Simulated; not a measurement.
# BaTaO3: one candidate of a structure search

The task: take a trial cell of BaTaO3 to zero force and stress.

Program: an electronic-structure code. Level of theory: DFT PBE, scalar-relativistic, plane waves, PAW. These are calculated values, not measurements.

## Step 1: Starting point

Symmetry: P6_3/mmc, No. 194, hexagonal system. Conventional cell: a = 5.884 Å, b = 5.884 Å, c = 9.884 Å, α = 90.00°, β = 90.00°, γ = 120.00°. Around Ba (site symmetry -3m) lie 12 O at 2.94 to 3.00 Å. Ba (site symmetry -6m2) has 12 O at 2.94 to 3.00 Å in its first shell of neighbours. Ta (site symmetry 3m) has 6 O at 2.10 Å in its first shell of neighbours. O (site symmetry 2/m) is surrounded by 2 Ta at 2.10 Å and 4 Ba at 2.94 to 3.00 Å. O (site symmetry mm2) is surrounded by 2 Ta at 2.10 Å and 4 Ba at 2.94 to 3.00 Å.

Structure file:

```
Ba Ta O
1.0
     5.88357    0.00000    0.00000
    -2.94178    5.09532    0.00000
     0.00000    0.00000    9.88440
Ba Ta O
4 4 12
Cartesian
  0.0000 0.0000 0.0000
  0.0000 3.3969 2.4711
  0.0000 0.0000 4.9422
  2.9418 1.6984 7.4133
  2.9418 1.6984 1.2355
  2.9418 1.6984 3.7066
  0.0000 3.3969 6.1777
  0.0000 3.3969 8.6488
  2.9418 0.0000 0.0000
  -1.4709 2.5477 0.0000
  1.4709 2.5477 0.0000
  2.9418 3.3969 2.4711
  1.4709 0.8492 2.4711
  4.4127 0.8492 2.4711
  2.9418 0.0000 4.9422
  -1.4709 2.5477 4.9422
  1.4709 2.5477 4.9422
  0.0000 1.6984 7.4133
  1.4709 4.2461 7.4133
  -1.4709 4.2461 7.4133
```

Recipe of the guess: perovskite family, AX3 layers stacked ABAC|A (P6_3/mmc, No. 194). Its size is a rough estimate.

## Step 2: The guess as it stands, on a coarse mesh

Contents of input.yaml:

```yaml
crystal:
  lattice:
    - [5.88357, 0.0, 0.0]
    - [-2.941785, 5.09532108, 0.0]
    - [0.0, 0.0, 9.8843976]
  atoms:
    - { symbol: Ba, position: [0.0, 0.0, 0.0] }
    - { symbol: Ba, position: [0.33333333, 0.66666667, 0.25] }
    - { symbol: Ba, position: [0.0, 0.0, 0.5] }
    - { symbol: Ba, position: [0.66666667, 0.33333333, 0.75] }
    - { symbol: Ta, position: [0.66666667, 0.33333333, 0.125] }
    - { symbol: Ta, position: [0.66666667, 0.33333333, 0.375] }
    - { symbol: Ta, position: [0.33333333, 0.66666667, 0.625] }
    - { symbol: Ta, position: [0.33333333, 0.66666667, 0.875] }
    - { symbol: O, position: [0.5, 0.0, 0.0] }
    - { symbol: O, position: [0.0, 0.5, 0.0] }
    - { symbol: O, position: [0.5, 0.5, 0.0] }
    - { symbol: O, position: [0.83333333, 0.66666667, 0.25] }
    - { symbol: O, position: [0.33333333, 0.16666667, 0.25] }
    - { symbol: O, position: [0.83333333, 0.16666667, 0.25] }
    - { symbol: O, position: [0.5, 0.0, 0.5] }
    - { symbol: O, position: [0.0, 0.5, 0.5] }
    - { symbol: O, position: [0.5, 0.5, 0.5] }
    - { symbol: O, position: [0.16666667, 0.33333333, 0.75] }
    - { symbol: O, position: [0.66666667, 0.83333333, 0.75] }
    - { symbol: O, position: [0.16666667, 0.83333333, 0.75] }
basis:
  ecutwfc: 420
kpoints:
  mp_grid: { grid: [3, 3, 2] }
hamiltonian:
  xc: pbe
scf:
  occupations: { method: gaussian, width: 0.1 }
  lower_state_search: "off"
output:
  forces: true
  stress: true
  eigenvalues: true
```

Command:

```console
$ dft run input.yaml --threads 1 --pin off --max-ram 2560MiB --backend cpu --events-out ev --progress --plain --runs-dir out
```

The log of the run, shortened:

```text
[...]
SCF converged after 9 iterations
Free energy (F): -70361.405055 eV
[...]
E sigma→0 (E₀):  -70361.397297 eV
Entropy (-TS):   -0.015516 eV (-0.776 meV/atom)
Fermi energy:    13.039719 eV
[...]
--- Forces (eV/Å), atoms counted from 1 ---
  atom   1  Ba     0.00000000    -0.00000000     0.00000000
  atom   2  Ba    -0.00000000    -0.00000000     0.00000000
  atom   3  Ba     0.00000000    -0.00000000    -0.00000000
  atom   4  Ba    -0.00000000     0.00000000     0.00000000
  atom   5  Ta     0.00000000    -0.00000000    -2.69083567
  atom   6  Ta     0.00000000    -0.00000000     2.69083567
  atom   7  Ta     0.00000000     0.00000000    -2.69083567
  atom   8  Ta     0.00000000     0.00000000     2.69083567
[...]
--- Stress (GPa, compression-positive) ---
       -0.820100       0.000000       0.000000
        0.000000      -0.820100       0.000000
        0.000000       0.000000      -5.579666
  P = ⅓ Tr σ = -2.4066 GPa (-24.066 kbar)
--- Band table (eV; the first three rows and the last of 6) ---
[...]
```

Run time: 27 s. Hardware: 1 thread of Intel Xeon at 2.50GHz (Skylake/Cascade Lake), shared host; peak memory 0.63 GiB.

From the probe: pressure -2.4 GPa, largest force 2.69 eV/Å, gap on this mesh none (metal). A guess like this is first relaxed loosely on the coarse mesh.

## Step 3: Spin check on a coarse mesh

input.yaml, as its differences from that of step 2:

```diff
@@ -10,6 +10,6 @@
     - { symbol: Ba, position: [0.66666667, 0.33333333, 0.75] }
-    - { symbol: Ta, position: [0.66666667, 0.33333333, 0.125] }
-    - { symbol: Ta, position: [0.66666667, 0.33333333, 0.375] }
-    - { symbol: Ta, position: [0.33333333, 0.66666667, 0.625] }
-    - { symbol: Ta, position: [0.33333333, 0.66666667, 0.875] }
+    - { symbol: Ta, position: [0.66666667, 0.33333333, 0.125], spin: 1.0 }
+    - { symbol: Ta, position: [0.66666667, 0.33333333, 0.375], spin: 1.0 }
+    - { symbol: Ta, position: [0.33333333, 0.66666667, 0.625], spin: 1.0 }
+    - { symbol: Ta, position: [0.33333333, 0.66666667, 0.875], spin: 1.0 }
     - { symbol: O, position: [0.5, 0.0, 0.0] }
@@ -39 +39,4 @@
   eigenvalues: true
+  populations: true
+magnetization:
+  spin_polarized: true
```

Command:

```console
$ dft run input.yaml --threads 1 --pin off --max-ram 2560MiB --backend cpu --events-out ev --progress --plain --runs-dir out
```

The log of the run, shortened:

```text
[...]
SCF converged after 17 iterations
Magnetization: -0.0000 μB (82.0000 up, 82.0000 down)
Absolute magnetization: 0.0000 μB (∫|ρ↑−ρ↓|, with the PAW one-centre terms)
Spin contamination: 0.0000 ħ² per cell (⟨S²⟩ above its minimum at these occupations)
[...]
Free energy (F): -70361.405055 eV
[...]
E sigma→0 (E₀):  -70361.397297 eV
Entropy (-TS):   -0.015516 eV (-0.776 meV/atom)
Fermi energy:    13.039729 eV
[...]
--- Forces (eV/Å), atoms counted from 1 ---
  atom   1  Ba     0.00000000     0.00000000     0.00000000
  atom   2  Ba    -0.00000000    -0.00000000     0.00000000
  atom   3  Ba     0.00000000     0.00000000    -0.00000000
  atom   4  Ba    -0.00000000     0.00000000     0.00000000
  atom   5  Ta    -0.00000000    -0.00000000    -2.69078593
  atom   6  Ta     0.00000000    -0.00000000     2.69078593
[...]
        0.000000      -0.820069       0.000000
        0.000000       0.000000      -5.579827
  P = ⅓ Tr σ = -2.4067 GPa (-24.067 kbar)
--- Band table (eV; the first three rows and the last of 12) ---
[...]
--- Löwdin populations: 20 sites ---
  site symbol       q [e]    m [muB]
     0     Ba      8.2334     0.0000
     1     Ba      8.2361    -0.0000
     2     Ba      8.2334     0.0000
     3     Ba      8.2361    -0.0000
     4     Ta     11.7744    -0.0000
     5     Ta     11.7744    -0.0000
     6     Ta     11.7744    -0.0000
     7     Ta     11.7744    -0.0000
     8      O      6.8862    -0.0000
     9      O      6.8862    -0.0000
    10      O      6.8862    -0.0000
    11      O      6.8508    -0.0000
    12      O      6.8508    -0.0000
    13      O      6.8508    -0.0000
    14      O      6.8862    -0.0000
    15      O      6.8862    -0.0000
    16      O      6.8862    -0.0000
    17      O      6.8508    -0.0000
    18      O      6.8508    -0.0000
    19      O      6.8508    -0.0000
  spilling = 0.009398 (of n_electrons = 164.000000)
```

It took 76 s on 1 thread of Intel Xeon at 2.50GHz (Skylake/Cascade Lake), shared host; peak memory 0.84 GiB.

Site by site:

```tsv
atom	Löwdin electrons
Ba1	8.23
Ba2	8.24
Ba3	8.23
Ba4	8.24
Ta5	11.77
Ta6	11.77
Ta7	11.77
Ta8	11.77
O9	6.89
O10	6.89
O11	6.89
O12	6.85
O13	6.85
O14	6.85
O15	6.89
O16	6.89
O17	6.89
O18	6.85
O19	6.85
O20	6.85
```

The Löwdin counts miss 1.54 of the 164 electrons, which the atomic orbitals do not span, so they are no charges.

The same cell is solved with trial moments on Ta. The largest site moment that stays is 0.00 μB and the cell's total 0.00 μB. The workflow keeps spin only above 0.25 μB on a site, so the next run goes without spin.

## Step 4: A loose first relaxation

input.yaml, as its differences from that of step 3:

```diff
@@ -10,6 +10,6 @@
     - { symbol: Ba, position: [0.66666667, 0.33333333, 0.75] }
-    - { symbol: Ta, position: [0.66666667, 0.33333333, 0.125], spin: 1.0 }
-    - { symbol: Ta, position: [0.66666667, 0.33333333, 0.375], spin: 1.0 }
-    - { symbol: Ta, position: [0.33333333, 0.66666667, 0.625], spin: 1.0 }
-    - { symbol: Ta, position: [0.33333333, 0.66666667, 0.875], spin: 1.0 }
+    - { symbol: Ta, position: [0.66666667, 0.33333333, 0.125] }
+    - { symbol: Ta, position: [0.66666667, 0.33333333, 0.375] }
+    - { symbol: Ta, position: [0.33333333, 0.66666667, 0.625] }
+    - { symbol: Ta, position: [0.33333333, 0.66666667, 0.875] }
     - { symbol: O, position: [0.5, 0.0, 0.0] }
@@ -39,4 +39,6 @@
   eigenvalues: true
-  populations: true
-magnetization:
-  spin_polarized: true
+relax:
+  adjacent_minimum: "off"
+  f_tol: 0.04
+  max_steps: 70
+  cell: { stress_tol: 0.4 }
```

Command:

```console
$ dft run input.yaml --threads 1 --pin off --max-ram 2560MiB --backend cpu --events-out ev --progress --plain --runs-dir out
```

The log of the run:

```text
Warning: RAYON_NUM_THREADS=1 ignored (pool sized by the plan → 1); use --threads N
Engine: dft, x86_64-unknown-linux-gnu
Pseudopotentials: kind: paw
Pseudopotential: Ba, paw, valence charge 10, recommended cutoff 420 eV (normal), Ba.paw
Pseudopotential: Ta, paw, valence charge 13, recommended cutoff 420 eV (normal), Ta.paw
Pseudopotential: O, paw, valence charge 6, recommended cutoff 420 eV (normal), O.paw
Functional definition: PBE
  parameter kappa = 0.804
  parameter beta = 0.06672455060314922
  exchange = pbe_x(kappa = kappa, mu = beta*pi^2/3)
  correlation = pbe_c(beta = beta)
Crystal: 20 atoms, lattice volume = 296.321 Å³
Basis set: ecut = 420 eV, 5733 PW (Γ), exchange–correlation on 80×80×144 points (8 copies of the dense FFT grid, shifted against one another)
Bands: 102, of which v1, the nominal top of the filled ones, is band 82 counted from 1 (81 counted from 0)
Symmetry: 24 space group operations
Space group: P63/mmc (ITA 194), of the structure as read, at distance tolerance 6.7e-5 Å
k-points: 6 of 18
Non-local potential: Ba, projectors of the file, l = 0: 3, l = 1: 2, l = 2: 2, l = 3: 2
Non-local potential: Ta, projectors of the file, l = 0: 3, l = 1: 2, l = 2: 2, l = 3: 1
Non-local potential: O, projectors of the file, l = 0: 2, l = 1: 2, l = 2: 1
PAW form: soft (Blöchl's): semilocal exchange-correlation on the pseudo side does not see the compensation charge
PAW one-centre angular grid: Ba, 194 points (default); XC on 64 Gauss nodes
PAW one-centre angular grid: Ta, 590 points (default); XC on 64 Gauss nodes
PAW one-centre angular grid: O, 110 points (default); XC on 64 Gauss nodes
Initial density: superposition of atomic densities (neutral atoms: chi_scale 0, normalization atom), corrected by the library's trained network
Initial wavefunctions: pseudopotential atomic-orbital guess
Functional: x = pbe(κ = 0.804, μ = 0.2195149727645171), c = pbe(β = 0.06672455060314922)
SCF iter   1: F=—  HF=-70361.431061 eV  |F-HF|=—  |Δ(HF+E_count)|=         —  Δρ=8.24e-3  dr2=1.31e-1  ethr=1.77e-3  ⟨swp⟩=7.8  Hψ=2872  notcnv=0
preconditioner: auto → Kerker (q_TF=auto, 2.472 Å⁻¹)  [metal: Δε(μ)=0.126 eV  Ē_g=12.096 eV  σ=0.100 eV  W_gap=0.49  n_scr=72 (ndim 8)  ℏωp=24.0 eV  f_vac=0.001  D(μ)=2.71/eV (n_scr^D=10)]
SCF iter   2: F=—  HF=-70361.411130 eV  |F-HF|=—  |Δ(HF+E_count)|=   1.99e-2  Δρ=3.73e-3  dr2=2.38e-2  ethr=7.96e-5  ⟨swp⟩=2.0  Hψ=905  notcnv=0  defer=1
SCF iter   3: F=—  HF=-70361.407560 eV  |F-HF|=—  |Δ(HF+E_count)|=   3.57e-3  Δρ=1.62e-3  dr2=9.44e-3  ethr=1.45e-5  ⟨swp⟩=2.0  Hψ=1031  notcnv=0  defer=1
SCF iter   4: F=—  HF=-70361.405503 eV  |F-HF|=—  |Δ(HF+E_count)|=   2.06e-3  Δρ=4.26e-4  dr2=1.62e-3  ethr=5.76e-6  ⟨swp⟩=2.7  Hψ=911  notcnv=0  defer=1
SCF iter   5: F=—  HF=-70361.405018 eV  |F-HF|=—  |Δ(HF+E_count)|=   4.84e-4  Δρ=3.18e-4  dr2=4.38e-4  ethr=9.86e-7  ⟨swp⟩=2.0  Hψ=818  notcnv=0  defer=1
SCF iter   6: F=—  HF=-70361.404889 eV  |F-HF|=—  |Δ(HF+E_count)|=   1.30e-4  Δρ=1.46e-4  dr2=9.39e-5  ethr=2.67e-7  ⟨swp⟩=2.0  Hψ=973  notcnv=0  defer=1
SCF iter   7: F=—  HF=-70361.405057 eV  |F-HF|=—  |Δ(HF+E_count)|=   1.68e-4  Δρ=4.30e-5  dr2=1.14e-5  ethr=5.72e-8  ⟨swp⟩=2.0  Hψ=902  notcnv=0  defer=1
SCF iter   8: F=—  HF=-70361.405055 eV  |F-HF|=—  |Δ(HF+E_count)|=   2.35e-6  Δρ=1.28e-5  dr2=1.16e-6  ethr=6.98e-9  ⟨swp⟩=2.0  Hψ=861  notcnv=0  defer=1
SCF iter   9: F=-70361.405055 eV  HF=-70361.405055 eV  |F-HF|=1.12e-8  |Δ(HF+E_count)|=   8.92e-8  Δρ=3.66e-6  dr2=6.97e-8  ethr=6.10e-11  ⟨swp⟩=12.2  Hψ=3665  notcnv=0
SCF 1 converged in 9 iterations: F = -70361.405055 eV  dr2 = 6.97e-8
relax step   1: F+E_penalty+E_count = -70361.40505472 eV  Δ(F+E_penalty+E_count) = +0.000e0 eV  max|allowed force component| = 2.691e0 eV/Å  Δτ_max = 0.0000 Å  P = -2.407 GPa  Ω = 296.321 Å³  (9 SCF iters, dr2 threshold 1.00e-7 eV, accepted)
[... 14 lines left out ...]
relax step   2: F+E_penalty+E_count = -70361.75181215 eV  Δ(F+E_penalty+E_count) = -3.468e-1 eV  max|allowed force component| = 9.967e-1 eV/Å  Δτ_max = 0.1784 Å  P = -2.917 GPa  Ω = 310.539 Å³  energy of the carried Pulay correction = -4.331e-2 eV  (7 SCF iters, dr2 threshold 2.00e-6 eV, accepted)
[... 13 lines left out ...]
relax step   3: F+E_penalty+E_count = -70362.33985188 eV  Δ(F+E_penalty+E_count) = -5.880e-1 eV  max|allowed force component| = 2.407e-1 eV/Å  Δτ_max = 0.0813 Å  P = +0.668 GPa  Ω = 295.966 Å³  energy of the carried Pulay correction = +1.110e-3 eV  (8 SCF iters, dr2 threshold 2.00e-6 eV, accepted)
[... 12 lines left out ...]
relax step   4: F+E_penalty+E_count = -70362.34863466 eV  Δ(F+E_penalty+E_count) = -8.783e-3 eV  max|allowed force component| = 6.475e-2 eV/Å  Δτ_max = 0.0099 Å  P = +0.137 GPa  Ω = 296.151 Å³  energy of the carried Pulay correction = +5.308e-4 eV  (6 SCF iters, dr2 threshold 2.00e-6 eV, accepted)
[... 10 lines left out ...]
relax step   5: F+E_penalty+E_count = -70362.35071556 eV  Δ(F+E_penalty+E_count) = -2.081e-3 eV  max|allowed force component| = 3.225e-2 eV/Å  Δτ_max = 0.0043 Å  P = -0.016 GPa  Ω = 296.166 Å³  energy of the carried Pulay correction = +4.856e-4 eV  (6 SCF iters, dr2 threshold 2.62e-7 eV, accepted)
[... 13 lines left out ...]
relax step   6: F+E_penalty+E_count = -70362.36050342 eV  Δ(F+E_penalty+E_count) = -9.788e-3 eV  max|allowed force component| = 3.237e-2 eV/Å  Δτ_max = 0.0000 Å  P = +0.026 GPa  Ω = 296.166 Å³  stress off target by 3.83e-1 GPa  SCF on the basis re-selected at this cell (its energy is not comparable with the rows above)  (6 SCF iters)
basis re-selected at this cell: Δ(F+E_penalty+E_count) = -9.788e-3 eV, ΔP = +0.042 GPa vs the last step (what re-selecting the basis moved, of the pressure what is left beyond the Pulay correction that the steps carried, after the strain that the cell walked since its last selection, with what the two solves' SCF thresholds leave and, on support functions, any second-order correction that the steps lacked; it is no measure of the basis error at this ecutwfc). The dense FFT grid was sized anew with the basis: this SCF ran on 45×45×64 points, the steps before it on 40×40×72, so part of this shift can come from that change (see relax.cell in the input reference). This SCF's stress stands 3.83e-1 GPa from its target on what of the cell is left free (relax.cell.stress_tol is 4.00e-1 GPa) and its largest allowed force component is 3.24e-2 eV/Å (relax.f_tol is 4.00e-2 eV/Å): within both
SCF converged after 6 iterations
Free energy (F): -70362.360503 eV
Harris-Foulkes:  -70362.360503 eV  (|F-HF|=1.02e-10)
Internal energy: -70362.329296 eV  (E = F + TS)
E sigma→0 (E₀):  -70362.344900 eV
Entropy (-TS):   -0.031208 eV (-1.560 meV/atom)
Fermi energy:    13.420612 eV
--- Per-component energies (eV) ---
  E_band       = -680.886864
  E_kinetic    = 4246.071738
  E_local      = -9150.480108  (includes V_loc(G=0)·N_el)
  E_nonlocal   = 860.113708
  E_hartree    = 3442.884510
  E_xc         = -2440.248562
  E_vxc        = -2499.813840  (∫ρ·V_xc dr)
  E_paw        = -56386.067675  (= ΣΔE_a)
  E_vpaw       = -1022.578077  (= ΣTr[D̂ρ^β])
  E_aug_tail   = 0.030295  (compensation charges beyond the density's cutoff)
  E_ewald      = -10934.633201
  E_smearing   = -0.031208  (= −TS)
  E_closure    = 0.000000  (closes the sum)
  Σ components = -70362.360503   (vs F -70362.360503, Δ=0.00e0)
--- Forces (eV/Å), atoms counted from 1 ---
  atom   1  Ba    -0.00000000    -0.00000000     0.00000000
  atom   2  Ba     0.00000000    -0.00000000     0.00000000
  atom   3  Ba    -0.00000000     0.00000000    -0.00000000
  atom   4  Ba     0.00000000     0.00000000     0.00000000
  atom   5  Ta    -0.00000000     0.00000000     0.03236885
  atom   6  Ta    -0.00000000     0.00000000    -0.03236885
  atom   7  Ta    -0.00000000    -0.00000000     0.03236885
  atom   8  Ta    -0.00000000    -0.00000000    -0.03236885
  atom   9  O     -0.00000000    -0.00000000     0.00000000
  atom  10  O     -0.00000000    -0.00000000     0.00000000
  atom  11  O     -0.00000000    -0.00000000    -0.00000000
  atom  12  O      0.00000000    -0.00204319     0.00000000
  atom  13  O      0.00176946     0.00102160     0.00000000
  atom  14  O     -0.00176946     0.00102160     0.00000000
  atom  15  O     -0.00000000    -0.00000000     0.00000000
  atom  16  O      0.00000000    -0.00000000     0.00000000
  atom  17  O     -0.00000000    -0.00000000     0.00000000
  atom  18  O     -0.00000000     0.00204319     0.00000000
  atom  19  O     -0.00176946    -0.00102160     0.00000000
  atom  20  O      0.00176946    -0.00102160     0.00000000
  max |Σ_I F_I| component: 1.73e-17 eV/Å
--- Stress (GPa, compression-positive) ---
        0.230336      -0.000000       0.000000
       -0.000000       0.230336       0.000000
        0.000000       0.000000      -0.382803
  P = ⅓ Tr σ = 0.0260 GPa (0.260 kbar)
--- Band table (eV; the first three rows and the last of 6) ---
  k-point 0: bands = ["-56.3253", "-56.3249", "-56.2329", "-56.2325", "-23.3585", "-23.3318", "-23.0937", "-23.0937", "-23.0566", "-23.0566", "-22.9180", "-22.9180", "-22.8791", "-22.8791", "-22.2805", "-22.2456", "-15.3262", "-15.2906", "-15.1477", "-15.1357", "-7.1735", "-6.8791", "-6.6678", "-6.6678", "-6.4831", "-6.4831", "-6.3047", "-5.9836", "-5.9836", "-5.7962", "-5.7962", "-5.7298", "-0.8888", "-0.8888", "-0.8208", "-0.7688", "-0.7688", "-0.4419", "-0.4419", "-0.3872", "-0.3872", "-0.3618", "-0.3237", "-0.2264", "5.3943", "5.4737", "5.9956", "5.9956", "6.1119", "6.1119", "6.6736", "6.7565", "6.8168", "6.8168", "7.0610", "7.0610", "7.3324", "7.3324", "7.4611", "7.5741", "7.5741", "7.5947", "7.9034", "7.9179", "7.9179", "8.2887", "8.2887", "8.5808", "8.8343", "8.8810", "8.8810", "8.9457", "8.9457", "9.3838", "9.3838", "9.5047", "9.5678", "9.7111", "9.7111", "9.8166", "11.6788", "13.2194", "13.2194", "13.4954", "13.4954", "13.7041", "14.9339", "14.9339", "15.0633", "15.0633", "15.2554", "15.3800", "15.4368", "15.4368", "15.9099", "15.9099", "16.2819", "16.7089", "17.0066", "17.0126", "17.0126", "17.1626"]
[... 3 lines left out ...]
--- Relaxed structure (5 steps of the walk, 5 accepted, 1 SCFs on fresh bases) ---
  F+E_penalty+E_count = -70362.36050342 eV   max|allowed force component| = 3.237e-2 eV/Å   (the final SCF, on the basis selected at the relaxed cell)
  cell:  # Å, volume = 296.1655 Å³
    - [5.992888218262877, 0.0, 0.0]
    - [-2.9964441091314384, 5.1899934390561135, 0.0]
    - [0.0, 0.0, 9.52207362120916]
  atoms:
    - { symbol: Ba, position: [3.1798360589932974e-19, 9.788058323919637e-20, 7.020047335921846e-20] }
    - { symbol: Ba, position: [0.3333333333333333, 0.6666666666666666, 0.24999999999999997] }
    - { symbol: Ba, position: [3.179836058993299e-19, 9.788058323919625e-20, 0.49999999999999994] }
    - { symbol: Ba, position: [0.6666666666666666, 0.3333333333333333, 0.7499999999999999] }
    - { symbol: Ta, position: [0.6666666666666666, 0.3333333333333333, 0.11521200117216752] }
    - { symbol: Ta, position: [0.6666666666666666, 0.3333333333333333, 0.3847879988278325] }
    - { symbol: Ta, position: [0.3333333333333333, 0.6666666666666666, 0.6152120011721676] }
    - { symbol: Ta, position: [0.3333333333333333, 0.6666666666666666, 0.8847879988278323] }
    - { symbol: O, position: [0.5, 9.788058323919628e-20, 7.020047335921829e-20] }
    - { symbol: O, position: [-2.7755575615628914e-17, 0.49999999999999994, 7.020047335921846e-20] }
    - { symbol: O, position: [0.5, 0.49999999999999994, 7.020047335921846e-20] }
    - { symbol: O, position: [0.8251923579791283, 0.6503847159582564, 0.24999999999999997] }
    - { symbol: O, position: [0.34961528404174347, 0.1748076420208717, 0.24999999999999997] }
    - { symbol: O, position: [0.8251923579791284, 0.17480764202087173, 0.24999999999999997] }
    - { symbol: O, position: [0.5, 9.788058323919607e-20, 0.49999999999999994] }
    - { symbol: O, position: [-2.7755575615628914e-17, 0.49999999999999994, 0.49999999999999994] }
    - { symbol: O, position: [0.5, 0.49999999999999994, 0.49999999999999994] }
    - { symbol: O, position: [0.1748076420208717, 0.3496152840417434, 0.7499999999999999] }
    - { symbol: O, position: [0.6503847159582565, 0.8251923579791283, 0.7499999999999999] }
    - { symbol: O, position: [0.17480764202087173, 0.8251923579791283, 0.7499999999999999] }
```

It took 2.1 min on 1 thread of Intel Xeon at 2.50GHz (Skylake/Cascade Lake), shared host; peak memory 0.69 GiB.

The steps of the relaxation:

| step | E - E(step 1) (eV/cell) | largest force component (eV/Å) | pressure (GPa) | volume (Å³) |
| --- | --- | --- | --- | --- |
| 1 | 0.0000 | 2.6908 | -2.41 | 296.32 |
| 2 | -0.3468 | 0.9967 | -2.92 | 310.54 |
| 3 | -0.9348 | 0.2407 | 0.67 | 295.97 |
| 4 | -0.9436 | 0.0647 | 0.14 | 296.15 |
| 5 | -0.9457 | 0.0323 | -0.02 | 296.17 |
| 6 | -0.9554 | 0.0324 | 0.03 | 296.17 |

Step 1 is the start. Step 6 repeats the geometry before it on a plane-wave basis chosen anew for that cell, so its energy need not be comparable with the rows above.

|  | before | after | change |
| --- | --- | --- | --- |
| a (Å) | 5.884 | 5.993 | +1.9 % |
| b (Å) | 5.884 | 5.993 | +1.9 % |
| c (Å) | 9.884 | 9.522 | -3.7 % |
| volume (Å³/atom) | 14.82 | 14.81 | -0.1 % |
| shortest distance (Å) | 2.100 | 2.049 | -2.5 % |
| space group (0.01 Å) | P6_3/mmc | P6_3/mmc | same |

Forces and stress were held to the start's 24 operations: a distortion of lower symmetry was not tested.

[end of part 1 of 2]
